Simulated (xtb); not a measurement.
# CH2ClNSi (SMILES Cl[SiH]1C=N1), run twice

Wanted: a single-point energy of CH2ClNSi, GFN2-xTB.

The calculation is run with xtb 6.7.1.

3 further runs of the same task are left out: 2 that didn't finish, 1 set aside as unsound or not needed.

## 1. The molecule

CH2ClNSi has 6 atoms, charge 0, and is taken as a singlet. As SMILES, `Cl[SiH]1C=N1`. The shape is that of a GFN2-xTB optimisation.

Bond lengths: Cl1–Si2 2.003 Å, Si2–C3 1.827 Å, Si2–N4 1.797 Å, C3–N4 1.289 Å, Si2–H5 1.435 Å, C3–H6 1.075 Å. Angles: Cl1–Si2–C3 120.3°, Cl1–Si2–N4 118.6°, C3–Si2–N4 41.7°, Si2–C3–N4 67.9°, Si2–N4–C3 70.4°, Cl1–Si2–H5 116.8°, C3–Si2–H5 119.6°, N4–Si2–H5 118.6°, Si2–C3–H6 163.4°, N4–C3–H6 128.5°.

## 2. Try one

Input file geom.xyz:

```xyz
6

Cl    -0.40734000    -2.06104000    -1.14843000
Si     0.03027000    -0.15701000    -0.70742000
C      0.16976000     0.37604000     1.03428000
N     -0.96910000     0.69289000     0.52029000
H      0.65911000     0.61780000    -1.73864000
H      0.51730000     0.53132000     2.03992000
```

Started as:

```bash
$ xtb geom.xyz --iterations 5 | tee geom.out
```

Log:

```text
* xtb version 6.7.1
   ID    Z sym.   atoms
    1   17 Cl     1
    2   14 Si     2
    3    6 C      3
    4    7 N      4
    5    1 H      5, 6

           -------------------------------------------------
          |                Calculation Setup                |
           -------------------------------------------------

          program call               : xtb geom.xyz --iterations 5
          coordinate file            : geom.xyz
          omp threads                :                     1

           -------------------------------------------------
          |                 G F N 2 - x T B                 |
           -------------------------------------------------

[... 2 lines left out ...]
        zeta-weighting                 0.500000
[... 34 lines left out ...]
          :  -> SCF convergence          0.1000000E-05 Eh   :
          :  -> wf. convergence          0.1000000E-03 e    :
[... 12 lines left out ...]
   *** convergence criteria cannot be satisfied within 5 iterations ***
[... 1 line left out ...]
         #    Occupation            Energy/Eh            Energy/eV
      -------------------------------------------------------------
         1        2.0000           -1.0683975             -29.0726
       ...           ...                  ...                  ...
         5        2.0000           -0.4892277             -13.3126
         6        2.0000           -0.4845222             -13.1845
         7        2.0000           -0.4581147             -12.4659
[... 8 lines of this table left out ...]
        16                         -0.1075969              -2.9279
       ...                                ...                  ...
        28                          0.8148372              22.1728
      -------------------------------------------------------------
                  HL-Gap            0.0806452 Eh            2.1945 eV
             Fermi-level           -0.3142025 Eh           -8.5499 eV

 SCC (total)                   0 d,  0 h,  0 min,  0.005 sec
 SCC setup                      ...        0 min,  0.000 sec (  1.964%)
 Dispersion                     ...        0 min,  0.000 sec (  0.723%)
 classical contributions        ...        0 min,  0.000 sec (  0.325%)
 integral evaluation            ...        0 min,  0.001 sec ( 24.800%)
 iterations                     ...        0 min,  0.002 sec ( 29.729%)
 molecular gradient             ...        0 min,  0.002 sec ( 37.693%)
 printout                       ...        0 min,  0.000 sec (  4.533%)

########################################################################
[ERROR] Program stopped due to fatal error
-3- Single point calculation terminated
-2- xtb_calculator_singlepoint: Electronic structure method terminated
-1- scf: Self consistent charge iterator did not converge
########################################################################
```

Standard error:

```text
ERROR STOP
Error termination. Backtrace:
abnormal termination of xtb
```

Run time: 0.1 s. Hardware: 1 thread of Intel Xeon at 2.70GHz, shared host.

## 3. Reading the log

The run stopped without converging.

The telling line is `1- scf: Self consistent charge iterator did not converge`. In place of `xtb geom.xyz --iterations 5 | tee geom.out` the sound input has `xtb start.xyz --iterations 40 --gfn 2 -P 1 > out.txt`. 

## 4. The mended input

Input file .CHRG:

```
0
```

Input file .UHF:

```
0
```

Input file start.xyz:

```xyz
6

Cl    -0.40734000    -2.06104000    -1.14843000
Si     0.03027000    -0.15701000    -0.70742000
C      0.16976000     0.37604000     1.03428000
N     -0.96910000     0.69289000     0.52029000
H      0.65911000     0.61780000    -1.73864000
H      0.51730000     0.53132000     2.03992000
```

Started as:

```bash
$ xtb start.xyz --iterations 40 --gfn 2 -P 1 > out.txt
```

Log:

```text
* xtb version 6.7.1
[...]
          :  # basis functions                  30          :
[...]
          :  # electrons                        22          :
[...]
          :  Hamiltonian                  GFN2-xTB          :
[...]
          :  net charge                          0          :
          :  unpaired electrons                  0          :
[...]
   *** convergence criteria satisfied after 16 iterations ***
[...]
         ::                     SUMMARY                     ::
         :::::::::::::::::::::::::::::::::::::::::::::::::::::
         :: total energy             -12.306414181437 Eh    ::
         :: gradient norm              0.000459929936 Eh/a0 ::
         :: HOMO-LUMO gap              2.192101352235 eV    ::
         ::.................................................::
         :: SCC energy               -12.410285903613 Eh    ::
         :: -> isotropic ES            0.025402117921 Eh    ::
         :: -> anisotropic ES         -0.000077564493 Eh    ::
         :: -> anisotropic XC          0.010383047953 Eh    ::
         :: -> dispersion             -0.003676737323 Eh    ::
         :: repulsion energy           0.103871722175 Eh    ::
         :: add. restraining           0.000000000000 Eh    ::
         :: total charge              -0.000000000000 e     ::
         :::::::::::::::::::::::::::::::::::::::::::::::::::::
[...]
        11        2.0000           -0.3536523              -9.6234 (HOMO)
        12                         -0.2730940              -7.4313 (LUMO)
[...]
     #   Z          covCN         q      C6AA      α(0)
     1  17 Cl       0.805    -0.208   105.595    15.720
     2  14 Si       3.428     0.467   105.347    20.081
     3   6 C        2.719    -0.014    28.348     8.716
     4   7 N        1.727    -0.283    28.091     7.841
     5   1 H        0.925    -0.025     3.532     2.939
     6   1 H        0.926     0.063     2.167     2.302
[...]
     #   Z sym  total        # sym  WBO       # sym  WBO       # sym  WBO
 ---------------------------------------------------------------------------
     1  17 Cl   1.254 --     2 Si   1.088
     2  14 Si   3.942 --     1 Cl   1.088     4 N    1.043     3 C    0.929
                             5 H    0.845
     3   6 C    3.865 --     4 N    1.900     6 H    0.948     2 Si   0.929
     4   7 N    3.049 --     3 C    1.900     2 Si   1.043
     5   1 H    0.999 --     2 Si   0.845
     6   1 H    0.996 --     3 C    0.948
 ---------------------------------------------------------------------------
[...]
molecular dipole:
                 x           y           z       tot (Debye)
 q only:        0.730       0.325      -0.155
   full:        0.884      -0.036      -0.206       2.309
molecular quadrupole (traceless):
[...]
          | TOTAL ENERGY              -12.306414181437 Eh   |
          | GRADIENT NORM               0.000459929936 Eh/α |
          | HOMO-LUMO GAP               2.192101352235 eV   |
           -------------------------------------------------
[...]
```

Standard error:

```text
normal termination of xtb
```

Wall time 0.061 s (1 thread of Intel Xeon at 2.70GHz, shared host).

## 5. Results

Level: GFN2-xTB.

| quantity | value |
| --- | --- |
| total energy | -12.30641 Eh |
| dipole moment | 2.31 D |
| HOMO energy | -9.62 eV |
| LUMO energy | -7.43 eV |
| HOMO–LUMO gap | 2.19 eV |
| dispersion energy | -9.65 kJ/mol |
| mean polarisability (D4 model) | 57.6 bohr³ |

In words: Mulliken charges run from -0.28 on N4 to +0.47 on Si2.
